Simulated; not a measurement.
**Ir3Rh2: a closer look at a trial structure**

This session takes a relaxed cell of Ir3Rh2 and sets out to compute bands, density of states and charges, tighten the relaxation and test it by its phonons.

Program: an electronic-structure code. Level of theory: DFT PBE, scalar-relativistic, plane waves, PAW. These are calculated values, not measurements.

## 1. The starting structure

It takes space group P-3m1 (No. 164, trigonal). Conventional cell: a = 2.740 Å, b = 2.740 Å, c = 22.122 Å, α = 90.00°, β = 90.00°, γ = 120.00°. Around Ir (site symmetry 3m) lie 3 Rh at 2.71 Å and 9 Ir at 2.73 to 2.74 Å. Ir (site symmetry 3m) is surrounded by 3 Rh at 2.71 Å and 9 Ir at 2.72 to 2.74 Å. Ir (site symmetry 3m) is surrounded by 12 Ir at 2.73 to 2.74 Å. Around Rh (site symmetry 3m) lie 3 Ir at 2.71 Å and 9 Rh at 2.72 to 2.74 Å.

Structure file:

```
CELL_PARAMETERS angstrom
2.73971 0.00000 0.00000
-1.36986 2.37266 0.00000
0.00000 0.00000 22.12207
ATOMIC_POSITIONS crystal
Ir 0.33333 0.66667 0.65083
Ir 0.33333 0.66667 0.04993
Ir 0.33333 0.66667 0.44949
Ir 0.66667 0.33333 0.95007
Ir 0.66667 0.33333 0.34917
Ir 0.66667 0.33333 0.55051
Rh 0.33333 0.66667 0.85042
Rh 0.33333 0.66667 0.24963
Rh 0.66667 0.33333 0.75037
Rh 0.66667 0.33333 0.14958
```

The cell was relaxed beforehand at this level, from a generated guess; it needn't be the stable form of this composition. At a tolerance of 0.05 Å it has space group P-3m1 (No. 164); it has 14.38 Å³/atom, an uncorrected energy of +0.05 eV/atom over the elements.

## 2. Bands, states and charges

input.yaml reads:

```yaml
crystal:
  lattice:
    - [2.7397134265, 0.0, 0.0]
    - [-1.3698567132, 2.3726614264, 0.0]
    - [0.0, 0.0, 22.1220726658]
  atoms:
    - { symbol: Ir, position: [0.3333333333, 0.6666666667, 0.6508268089] }
    - { symbol: Ir, position: [0.3333333333, 0.6666666667, 0.0499294732] }
    - { symbol: Ir, position: [0.3333333333, 0.6666666667, 0.449487369] }
    - { symbol: Ir, position: [0.6666666667, 0.3333333333, 0.9500705268] }
    - { symbol: Ir, position: [0.6666666667, 0.3333333333, 0.3491731911] }
    - { symbol: Ir, position: [0.6666666667, 0.3333333333, 0.550512631] }
    - { symbol: Rh, position: [0.3333333333, 0.6666666667, 0.8504206556] }
    - { symbol: Rh, position: [0.3333333333, 0.6666666667, 0.2496288396] }
    - { symbol: Rh, position: [0.6666666667, 0.3333333333, 0.7503711604] }
    - { symbol: Rh, position: [0.6666666667, 0.3333333333, 0.1495793444] }
basis:
  ecutwfc: 420
kpoints:
  mp_grid: { grid: [18, 18, 2] }
  band_path:
    path:
      - [[0.0, 0.0, 0.0], [0.5, 0.0, 0.0], [0.33333333, 0.33333333, 0.0], [0.0, 0.0, 0.0], [0.0, 0.0, 0.5], [0.5, 0.0, 0.5], [0.33333333, 0.33333333, 0.5], [0.0, 0.0, 0.5]]
      - [[0.5, 0.0, 0.5], [0.5, 0.0, 0.0]]
      - [[0.33333333, 0.33333333, 0.5], [0.33333333, 0.33333333, 0.0]]
    npoints: 14
hamiltonian:
  xc: pbe
scf:
  occupations: { method: gaussian, width: 0.1 }
  n_extra_bands: 25
output:
  forces: true
  stress: true
  eigenvalues: true
  populations: true
  dos: { projected: true, de: 0.02, nscf_kmesh: { grid: [22, 22, 3] } }
  bader: true
  write_density: true
  write_potential: true
  elf: true
  volumetric_format: npy
```

Started as:

```bash
$ dft run input.yaml --threads 4 --pin off --max-ram 8192MiB --backend cpu --events-out ev --progress --plain --runs-dir out
```

Output, cut to the lines that bear on the results:

```text
Warning: RAYON_NUM_THREADS=4 ignored (pool sized by the plan → 4); use --threads N
scf.n_extra_bands = 25 over 85 filled bands (N_el = 170.0): the run solves 110 bands
[...]
Pseudopotentials: kind: paw
Pseudopotential: Ir, paw, valence charge 17, recommended cutoff 420 eV (normal), Ir.paw
Pseudopotential: Rh, paw, valence charge 17, recommended cutoff 420 eV (normal), Rh.paw
Functional definition: PBE
[...]
Crystal: 10 atoms, lattice volume = 143.803 Å³
Basis set: ecut = 420 eV, 2815 PW (Γ), exchange–correlation on 40×40×300 points (8 copies of the dense FFT grid, shifted against one another)
Bands: 110, of which v1, the nominal top of the filled ones, is band 85 counted from 1 (84 counted from 0)
Symmetry: 12 space group operations
[...]
--- Löwdin populations: 10 sites ---
  site symbol       q [e]
     0     Ir     16.7623
     1     Ir     16.7568
     2     Ir     16.7936
     3     Ir     16.7568
     4     Ir     16.7623
     5     Ir     16.7936
     6     Rh     16.9408
     7     Rh     16.9391
     8     Rh     16.9391
     9     Rh     16.9408
  spilling = 0.009499 (of n_electrons = 170.000000)
--- Bader charges: 10 sites ---
  site symbol  charge [e]  shift [e]
     0     Ir     -0.0325     0.0002
     1     Ir     -0.0288     0.0001
     2     Ir      0.0022     0.0000
     3     Ir     -0.0288     0.0001
     4     Ir     -0.0325     0.0002
     5     Ir      0.0022     0.0000
     6     Rh      0.0289     0.0001
     7     Rh      0.0301     0.0002
     8     Rh      0.0301     0.0002
     9     Rh      0.0289     0.0001
  estimated error of the sums over rays = 1.6e-4 e
```

Run time: 2.3 min. Hardware: 4 threads of Intel Xeon at 2.50GHz (Skylake/Cascade Lake), shared host; peak memory 1.7 GiB.

Per atom:

```csv
atom,Löwdin electrons,Bader charge (e),Bader volume (Å³)
Ir1,16.76,-0.03,14.8
Ir2,16.76,-0.03,14.7
Ir3,16.79,+0.00,14.5
Ir4,16.76,-0.03,14.7
Ir5,16.76,-0.03,14.8
Ir6,16.79,+0.00,14.5
Rh7,16.94,+0.03,14.0
Rh8,16.94,+0.03,14.0
Rh9,16.94,+0.03,14.0
Rh10,16.94,+0.03,14.0
```

The Löwdin counts miss 1.61 of the 170 electrons, which the atomic orbitals do not span, so they are no charges.

bands.tsv at the labelled points (eV, zero at the Fermi level; the bands nearest the Fermi level):

| point | band 80 | band 81 | band 82 | band 83 | band 84 | band 85 | band 86 | band 87 |
| --- | --- | --- | --- | --- | --- | --- | --- | --- |
| Γ | -1.71 | -1.71 | -1.66 | -1.63 | -1.63 | -1.27 | -0.84 | -0.84 |
| M | 0.41 | 0.49 | 0.52 | 0.52 | 0.80 | 0.81 | 0.91 | 0.93 |
| K | -0.09 | -0.09 | -0.02 | -0.02 | 0.12 | 0.12 | 0.26 | 0.27 |
| Γ | -1.71 | -1.71 | -1.66 | -1.63 | -1.63 | -1.27 | -0.84 | -0.84 |
| A | -2.04 | -1.96 | -1.96 | -1.27 | -1.27 | -1.26 | -1.26 | -0.62 |
| L | 0.37 | 0.52 | 0.52 | 0.61 | 0.69 | 0.81 | 0.91 | 0.93 |
| H | -0.07 | -0.05 | -0.05 | 0.03 | 0.04 | 0.14 | 0.14 | 0.26 |
| A | -2.04 | -1.96 | -1.96 | -1.27 | -1.27 | -1.26 | -1.26 | -0.62 |
| L | 0.37 | 0.52 | 0.52 | 0.61 | 0.69 | 0.81 | 0.91 | 0.93 |
| M | 0.41 | 0.49 | 0.52 | 0.52 | 0.80 | 0.81 | 0.91 | 0.93 |
| H | -0.07 | -0.05 | -0.05 | 0.03 | 0.04 | 0.14 | 0.14 | 0.26 |
| K | -0.09 | -0.09 | -0.02 | -0.02 | 0.12 | 0.12 | 0.26 | 0.27 |

States per cell in windows of 1 eV, from dos.tsv and pdos.tsv (zero at the Fermi level):

| from | to | total | Ir 6s | Ir 5d | Rh 5s | Rh 4d |
| --- | --- | --- | --- | --- | --- | --- |
| -8 | -7 | 4.04 | 1.42 | 2.22 | 0.16 | 0.17 |
| -7 | -6 | 8.27 | 0.96 | 5.81 | 0.55 | 0.84 |
| -6 | -5 | 11.56 | 0.42 | 6.61 | 0.80 | 3.54 |
| -5 | -4 | 13.18 | 0.31 | 6.66 | 0.46 | 5.48 |
| -4 | -3 | 15.37 | 0.39 | 8.53 | 0.29 | 5.83 |
| -3 | -2 | 15.44 | 0.37 | 7.07 | 0.34 | 7.18 |
| -2 | -1 | 9.99 | 0.20 | 4.59 | 0.21 | 4.62 |
| -1 | 0 | 10.46 | 0.15 | 5.14 | 0.13 | 4.83 |
| 0 | 1 | 15.52 | 0.30 | 9.06 | 0.22 | 5.77 |
| 1 | 2 | 2.95 | 0.45 | 1.34 | 0.34 | 0.52 |
| 2 | 3 | 2.69 | 0.55 | 0.82 | 0.43 | 0.33 |
| 3 | 4 | 2.42 | 0.57 | 0.50 | 0.39 | 0.20 |
| 4 | 5 | 2.47 | 0.68 | 0.34 | 0.34 | 0.14 |
| 5 | 6 | 2.18 | 0.50 | 0.19 | 0.32 | 0.09 |

Below -8 eV lie 82 or so more states.

Density in a lattice plane of the grid's cell (edges 2.74 and 22.12 Å, at 0.333 of the third edge), which holds Ir and Rh.

Ten even steps from '0' (0.26 e/Å³) to '9' (14.05 e/Å³):
```
000464
000000
010000
000000
000595
000000
010000
000000
000464
000000
010000
000000
000464
000000
010000
000000
000595
000000
010000
000000
```
Columns run along the first of these edges and rows up along the second, over one cell in 6 and 20 even steps from the bottom left corner. Atoms in the plane (fractional): Ir at (0.67, 0.95), Ir at (0.67, 0.35), Ir at (0.67, 0.55), Rh at (0.67, 0.75), Rh at (0.67, 0.15).

ELF in the same plane.

Ten even steps from ' ' (0.20) to '@' (0.77):
```
::::--%%--##
..  ........
::==::      
            
::  ::@@@@@@
......      
::++--......
............
::::--%%::##
........  ..
::++--......
..  ....  ..
::::--%%--##
..  ........
::==::      
            
::  ::@@@@@@
......      
::==--......
........  ..
```
Columns run along the first of these edges and rows up along the second, over one cell in 6 and 20 even steps from the bottom left corner. Atoms in the plane (fractional): Ir at (0.67, 0.95), Ir at (0.67, 0.35), Ir at (0.67, 0.55), Rh at (0.67, 0.75), Rh at (0.67, 0.15).

Both are smooth fields of the valence electrons: close to the nuclei they are not physical.

## 3. Changing settings: occupations.method methfessel_paxton, occupations.width 0.15

input.yaml: that of step 2 with these lines changed.

```diff
@@ -20,8 +20,2 @@
   mp_grid: { grid: [18, 18, 2] }
-  band_path:
-    path:
-      - [[0.0, 0.0, 0.0], [0.5, 0.0, 0.0], [0.33333333, 0.33333333, 0.0], [0.0, 0.0, 0.0], [0.0, 0.0, 0.5], [0.5, 0.0, 0.5], [0.33333333, 0.33333333, 0.5], [0.0, 0.0, 0.5]]
-      - [[0.5, 0.0, 0.5], [0.5, 0.0, 0.0]]
-      - [[0.33333333, 0.33333333, 0.5], [0.33333333, 0.33333333, 0.0]]
-    npoints: 14
 hamiltonian:
@@ -29,14 +23,6 @@
 scf:
-  occupations: { method: gaussian, width: 0.1 }
-  n_extra_bands: 25
+  occupations: { method: methfessel_paxton, width: 0.15 }
 output:
   forces: true
+  eigenvalues: true
   stress: true
-  eigenvalues: true
-  populations: true
-  dos: { projected: true, de: 0.02, nscf_kmesh: { grid: [22, 22, 3] } }
-  bader: true
-  write_density: true
-  write_potential: true
-  elf: true
-  volumetric_format: npy
```

Started as:

```bash
$ dft run input.yaml --threads 4 --pin off --max-ram 8192MiB --backend cpu --events-out ev --progress --plain --runs-dir out
```

Output, cut to the lines that bear on the results:

```text
Warning: RAYON_NUM_THREADS=4 ignored (pool sized by the plan → 4); use --threads N
[...]
[... 4 set-up lines as earlier in the session ...]
[...]
Crystal: 10 atoms, lattice volume = 143.803 Å³
[...]
  atom   5  Ir    -0.00000000     0.00000000    -0.00018145
  atom   6  Ir    -0.00000000    -0.00000000     0.00263682
  atom   7  Rh     0.00000000     0.00000000    -0.00117771
  atom   8  Rh     0.00000000     0.00000000     0.00163669
[...]
--- Stress (GPa, compression-positive) ---
       -0.077233       0.000000       0.000000
        0.000000      -0.077233       0.000000
        0.000000      -0.000000      -0.071665
  P = ⅓ Tr σ = -0.0754 GPa (-0.754 kbar)
--- Band table (eV; the first three rows and the last of 74) ---
[...]
```

Wall time 21 s (4 threads of Intel Xeon at 2.50GHz (Skylake/Cascade Lake), shared host); peak memory 1.1 GiB.

```csv
run,ending,energy change,pressure (GPa),gap (eV),force (eV/Å),cycles,time
step 2,converged,0,0.0,0.00,0.00,7,2.3 min
variant,converged,0.0 meV/atom (σ→0),-0.1,0.00,0.00,7,21 s
```

Changing the smearing leaves the energy as it was (0.0 meV/atom).

## 4. Relaxing to 0.001 eV/Å, on the response runs' mesh and smearing

input.yaml: that of step 2 with these lines changed.

```diff
@@ -20,8 +20,2 @@
   mp_grid: { grid: [18, 18, 2] }
-  band_path:
-    path:
-      - [[0.0, 0.0, 0.0], [0.5, 0.0, 0.0], [0.33333333, 0.33333333, 0.0], [0.0, 0.0, 0.0], [0.0, 0.0, 0.5], [0.5, 0.0, 0.5], [0.33333333, 0.33333333, 0.5], [0.0, 0.0, 0.5]]
-      - [[0.5, 0.0, 0.5], [0.5, 0.0, 0.0]]
-      - [[0.33333333, 0.33333333, 0.5], [0.33333333, 0.33333333, 0.0]]
-    npoints: 14
 hamiltonian:
@@ -29,4 +23,3 @@
 scf:
-  occupations: { method: gaussian, width: 0.1 }
-  n_extra_bands: 25
+  occupations: { method: fermi_dirac, width: 0.15 }
 output:
@@ -35,8 +28,6 @@
   eigenvalues: true
-  populations: true
-  dos: { projected: true, de: 0.02, nscf_kmesh: { grid: [22, 22, 3] } }
-  bader: true
-  write_density: true
-  write_potential: true
-  elf: true
-  volumetric_format: npy
+relax:
+  adjacent_minimum: "off"
+  f_tol: 0.001
+  max_steps: 60
+  cell: { stress_tol: 0.01 }
```

Started as:

```bash
$ dft run input.yaml --threads 4 --pin off --max-ram 8192MiB --backend cpu --events-out ev --progress --plain --runs-dir out
```

Output:

```text
Warning: RAYON_NUM_THREADS=4 ignored (pool sized by the plan → 4); use --threads N
band count auto-derived: 103 (N_el = 170.0; filled up to band 85; 102 by the electrons, moments and atoms)
Engine: dft, x86_64-unknown-linux-gnu
[... 4 set-up lines as earlier in the session ...]
  parameter kappa = 0.804
  parameter beta = 0.06672455060314922
  exchange = pbe_x(kappa = kappa, mu = beta*pi^2/3)
  correlation = pbe_c(beta = beta)
Crystal: 10 atoms, lattice volume = 143.803 Å³
Basis set: ecut = 420 eV, 2815 PW (Γ), exchange–correlation on 40×40×300 points (8 copies of the dense FFT grid, shifted against one another)
Bands: 103, of which v1, the nominal top of the filled ones, is band 85 counted from 1 (84 counted from 0)
[... 1 set-up line as earlier in the session ...]
Space group: P-3m1 (ITA 164), of the structure as read, at distance tolerance 5.2e-5 Å
k-points: 74 of 648
Non-local potential: Ir, projectors of the file, l = 0: 3, l = 1: 2, l = 2: 2, l = 3: 1
Non-local potential: Rh, projectors of the file, l = 0: 3, l = 1: 2, l = 2: 2, l = 3: 1
PAW form: soft (Blöchl's): semilocal exchange-correlation on the pseudo side does not see the compensation charge
PAW one-centre angular grid: Ir, 590 points (default); XC on 64 Gauss nodes
PAW one-centre angular grid: Rh, 590 points (default); XC on 64 Gauss nodes
Initial density: superposition of atomic densities (neutral atoms: chi_scale 0, normalization atom), corrected by the library's trained network
Initial wavefunctions: pseudopotential atomic-orbital guess
Functional: x = pbe(κ = 0.804, μ = 0.2195149727645171), c = pbe(β = 0.06672455060314922)
SCF iter   1: F=—  HF=-97223.434021 eV  |F-HF|=—  |Δ(HF+E_count)|=         —  Δρ=9.64e-3  dr2=3.80e-1  ethr=1.77e-3  ⟨swp⟩=5.3  Hψ=24241  notcnv=0  defer=87
preconditioner: auto → Kerker (q_TF=auto, 2.805 Å⁻¹)  [metal: Δε(μ)=0.002 eV  Ē_g=6.838 eV  σ=0.150 eV  W_gap=0.00  n_scr=60 (ndim 8)  ℏωp=29.4 eV  f_vac=0.000  D(μ)=13.88/eV (n_scr^D=166)]
SCF iter   2: F=—  HF=-97223.444486 eV  |F-HF|=—  |Δ(HF+E_count)|=   1.05e-2  Δρ=5.30e-3  dr2=1.35e-1  ethr=2.23e-4  ⟨swp⟩=1.1  Hψ=8816  notcnv=0  defer=76
SCF iter   3: F=—  HF=-97223.447574 eV  |F-HF|=—  |Δ(HF+E_count)|=   3.09e-3  Δρ=6.27e-4  dr2=5.25e-3  ethr=7.94e-5  ⟨swp⟩=1.0  Hψ=7503  notcnv=0  defer=76
SCF iter   4: F=—  HF=-97223.447406 eV  |F-HF|=—  |Δ(HF+E_count)|=   1.68e-4  Δρ=2.32e-4  dr2=7.12e-4  ethr=3.09e-6  ⟨swp⟩=1.0  Hψ=7503  notcnv=0  defer=76
SCF iter   5: F=—  HF=-97223.447379 eV  |F-HF|=—  |Δ(HF+E_count)|=   2.63e-5  Δρ=7.11e-5  dr2=2.69e-5  ethr=4.19e-7  ⟨swp⟩=1.0  Hψ=7504  notcnv=0  defer=76
SCF iter   6: F=—  HF=-97223.447496 eV  |F-HF|=—  |Δ(HF+E_count)|=   1.17e-4  Δρ=1.75e-5  dr2=1.84e-6  ethr=1.58e-8  ⟨swp⟩=1.5  Hψ=7859  notcnv=0  defer=76
SCF iter   7: F=-97223.447496 eV  HF=-97223.447496 eV  |F-HF|=5.98e-8  |Δ(HF+E_count)|=   7.02e-8  Δρ=6.30e-6  dr2=7.62e-8  ethr=5.88e-11  ⟨swp⟩=7.2  Hψ=27617  notcnv=0
SCF 1 converged in 7 iterations: F = -97223.447496 eV  dr2 = 7.62e-8
relax step   1: F+E_penalty+E_count = -97223.44749586 eV  Δ(F+E_penalty+E_count) = +0.000e0 eV  max|allowed force component| = 2.427e-2 eV/Å  Δτ_max = 0.0000 Å  P = +0.937 GPa  Ω = 143.803 Å³  (7 SCF iters, dr2 threshold 1.00e-7 eV, accepted)
[... 13 lines left out ...]
relax step   2: F+E_penalty+E_count = -97223.44434189 eV  Δ(F+E_penalty+E_count) = +3.154e-3 eV  max|allowed force component| = 2.662e-2 eV/Å  Δτ_max = 0.0033 Å  P = -1.570 GPa  Ω = 144.994 Å³  energy of the carried Pulay correction = -6.764e-4 eV  (6 SCF iters, dr2 threshold 1.00e-6 eV, rejected (line search))
[... 16 lines left out ...]
relax step   3: F+E_penalty+E_count = -97223.44858528 eV  Δ(F+E_penalty+E_count) = -1.089e-3 eV  max|allowed force component| = 2.659e-3 eV/Å  Δτ_max = 0.0011 Å  P = -0.013 GPa  Ω = 144.248 Å³  energy of the carried Pulay correction = -2.536e-4 eV  (11 SCF iters, accepted)
[... 11 lines left out ...]
relax step   4: F+E_penalty+E_count = -97223.44858936 eV  Δ(F+E_penalty+E_count) = -4.078e-6 eV  max|allowed force component| = 9.360e-4 eV/Å  Δτ_max = 0.0002 Å  P = -0.001 GPa  Ω = 144.243 Å³  energy of the carried Pulay correction = -2.508e-4 eV  (6 SCF iters, dr2 threshold 1.59e-9 eV, accepted)
[... 17 lines left out ...]
relax step   5: F+E_penalty+E_count = -97223.44882895 eV  Δ(F+E_penalty+E_count) = -2.396e-4 eV  max|allowed force component| = 9.329e-4 eV/Å  Δτ_max = 0.0000 Å  P = -0.003 GPa  Ω = 144.243 Å³  stress off target by 7.18e-3 GPa  SCF on the basis re-selected at this cell (its energy is not comparable with the rows above)  (10 SCF iters)
basis re-selected at this cell: Δ(F+E_penalty+E_count) = -2.396e-4 eV, ΔP = -0.002 GPa vs the last step (what re-selecting the basis moved, of the pressure what is left beyond the Pulay correction that the steps carried, after the strain that the cell walked since its last selection, with what the two solves' SCF thresholds leave and, on support functions, any second-order correction that the steps lacked; it is no measure of the basis error at this ecutwfc). This SCF's stress stands 7.18e-3 GPa from its target on what of the cell is left free (relax.cell.stress_tol is 1.00e-2 GPa) and its largest allowed force component is 9.33e-4 eV/Å (relax.f_tol is 1.00e-3 eV/Å): within both
SCF converged after 10 iterations
Free energy (F): -97223.448829 eV
Harris-Foulkes:  -97223.448829 eV  (|F-HF|=1.46e-11)
Internal energy: -97222.409777 eV  (E = F + TS)
E sigma→0 (E₀):  -97222.929303 eV
Entropy (-TS):   -1.039052 eV (-103.905 meV/atom)
Fermi energy:    23.622285 eV
--- Per-component energies (eV) ---
  E_band       = -965.504423
  E_kinetic    = 6024.765332
  E_local      = -13014.434554  (includes V_loc(G=0)·N_el)
  E_nonlocal   = 1854.548269
  E_hartree    = 4778.139485
  E_xc         = -2492.928307
  E_vxc        = -2911.521652  (∫ρ·V_xc dr)
  E_paw        = -69687.773717  (= ΣΔE_a)
  E_vpaw       = -2475.144630  (= ΣTr[D̂ρ^β])
  E_aug_tail   = 0.003844  (compensation charges beyond the density's cutoff)
  E_ewald      = -24684.730128
  E_smearing   = -1.039052  (= −TS)
  E_closure    = -0.000000  (closes the sum)
  Σ components = -97223.448829   (vs F -97223.448829, Δ=0.00e0)
--- Forces (eV/Å), atoms counted from 1 ---
  atom   1  Ir    -0.00000000    -0.00000000    -0.00085566
  atom   2  Ir    -0.00000000    -0.00000000    -0.00093292
  atom   3  Ir    -0.00000000    -0.00000000     0.00020343
  atom   4  Ir     0.00000000     0.00000000     0.00093292
  atom   5  Ir     0.00000000     0.00000000     0.00085566
  atom   6  Ir     0.00000000     0.00000000    -0.00020343
  atom   7  Rh    -0.00000000    -0.00000000    -0.00056786
  atom   8  Rh    -0.00000000    -0.00000000    -0.00076820
  atom   9  Rh     0.00000000     0.00000000     0.00076820
  atom  10  Rh     0.00000000     0.00000000     0.00056786
  max |Σ_I F_I| component: 1.85e-17 eV/Å
--- Stress (GPa, compression-positive) ---
       -0.001513       0.000000       0.000000
       -0.000000      -0.001513       0.000000
        0.000000       0.000000      -0.007181
  P = ⅓ Tr σ = -0.0034 GPa (-0.034 kbar)
--- Band table (eV; the first three rows and the last of 74) ---
  k-point 0: bands = ["-69.2462", "-69.2183", "-69.1869", "-69.1547", "-69.1544", "-69.1532", "-55.2111", "-55.2111", "-55.1628", "-55.1628", "-26.4195", "-26.2703", "-26.2094", "-25.9695", "-25.8888", "-25.8520", "-25.8520", "-25.8216", "-25.8063", "-25.8063", "-25.7884", "-25.7884", "-25.7397", "-25.7397", "-25.7343", "-25.7343", "-25.7319", "-25.7319", "-23.2670", "-23.2660", "-22.9484", "-22.9475", "-22.8248", "-22.8248", "-22.8248", "-22.8248", "-22.7783", "-22.7783", "-22.7783", "-22.7783", "13.0642", "13.6373", "14.0904", "15.2153", "15.3624", "15.6797", "16.7473", "16.8527", "17.5242", "17.5708", "19.5714", "19.6312", "19.8212", "19.8212", "19.8453", "19.8526", "19.8526", "19.9201", "19.9201", "20.0994", "20.0994", "20.1335", "20.1335", "20.1861", "20.2456", "20.3339", "20.3339", "20.4714", "20.5455", "20.6373", "20.6373", "20.6568", "20.6568", "20.9465", "20.9465", "21.0249", "21.0249", "21.5251", "21.5251", "21.9479", "21.9479", "21.9990", "22.0207", "22.0207", "22.3886", "22.8087", "22.8087", "22.8178", "22.8178", "23.4703", "23.4703", "23.5077", "23.5077", "23.5904", "23.7910", "23.7910", "23.8888", "23.8888", "23.9142", "23.9142", "31.1214", "32.9966", "33.2153"]
[... 3 lines left out ...]
--- Relaxed structure (4 steps of the walk, 3 accepted, 1 SCFs on fresh bases) ---
  F+E_penalty+E_count = -97223.44882895 eV   max|allowed force component| = 9.329e-4 eV/Å   (the final SCF, on the basis selected at the relaxed cell)
  cell:  # Å, volume = 144.2431 Å³
    - [2.74292006230633, -2.8901271558118568e-11, -3.222849518622423e-33]
    - [-1.3714600311281355, 2.3754384545217277, 7.973628055330393e-34]
    - [-2.602320029280569e-32, -7.59010008540166e-33, 22.137979668483283]
  atoms:
    - { symbol: Ir, position: [0.3333333333333334, 0.6666666666666667, 0.6508165069339006] }
    - { symbol: Ir, position: [0.3333333333333334, 0.6666666666666667, 0.04993762108397962] }
    - { symbol: Ir, position: [0.3333333333333334, 0.6666666666666667, 0.449521505119133] }
    - { symbol: Ir, position: [0.6666666666666667, 0.33333333333333337, 0.9500623789160205] }
    - { symbol: Ir, position: [0.6666666666666667, 0.33333333333333337, 0.34918349306609947] }
    - { symbol: Ir, position: [0.6666666666666667, 0.33333333333333337, 0.5504784948808671] }
    - { symbol: Rh, position: [0.3333333333333334, 0.6666666666666667, 0.8504108306125405] }
    - { symbol: Rh, position: [0.3333333333333334, 0.6666666666666667, 0.24957745344169077] }
    - { symbol: Rh, position: [0.6666666666666667, 0.33333333333333337, 0.7504225465583092] }
    - { symbol: Rh, position: [0.6666666666666667, 0.33333333333333337, 0.14958916938745975] }
```

Run time: 2.3 min. Hardware: 4 threads of Intel Xeon at 2.50GHz (Skylake/Cascade Lake), shared host; peak memory 1.2 GiB.

Step by step:

| step | E - E(step 1) (eV/cell) | largest force component (eV/Å) | pressure (GPa) | volume (Å³) |
| --- | --- | --- | --- | --- |
| 1 | 0.0000 | 0.0243 | 0.94 | 143.80 |
| 2 | 0.0032 | 0.0266 | -1.57 | 144.99 |
| 3 | -0.0011 | 0.0027 | -0.01 | 144.25 |
| 4 | -0.0011 | 0.0009 | 0.00 | 144.24 |
| 5 | -0.0013 | 0.0009 | 0.00 | 144.24 |

Step 1 is the start. Step 5 repeats the geometry before it on a plane-wave basis chosen anew for that cell, so its energy need not be comparable with the rows above. Step 2 was tried and not accepted.

|  | before | after | change |
| --- | --- | --- | --- |
| a (Å) | 2.740 | 2.743 | +0.1 % |
| b (Å) | 2.740 | 2.743 | +0.1 % |
| c (Å) | 22.122 | 22.138 | +0.1 % |
| volume (Å³/atom) | 14.38 | 14.42 | +0.3 % |
| shortest distance (Å) | 2.711 | 2.715 | +0.1 % |
| space group (0.01 Å) | P-3m1 | P-3m1 | same |

The run keeps the 12 symmetry operations of the start, so it could not have lowered the symmetry.

[end of part 1 of 2]
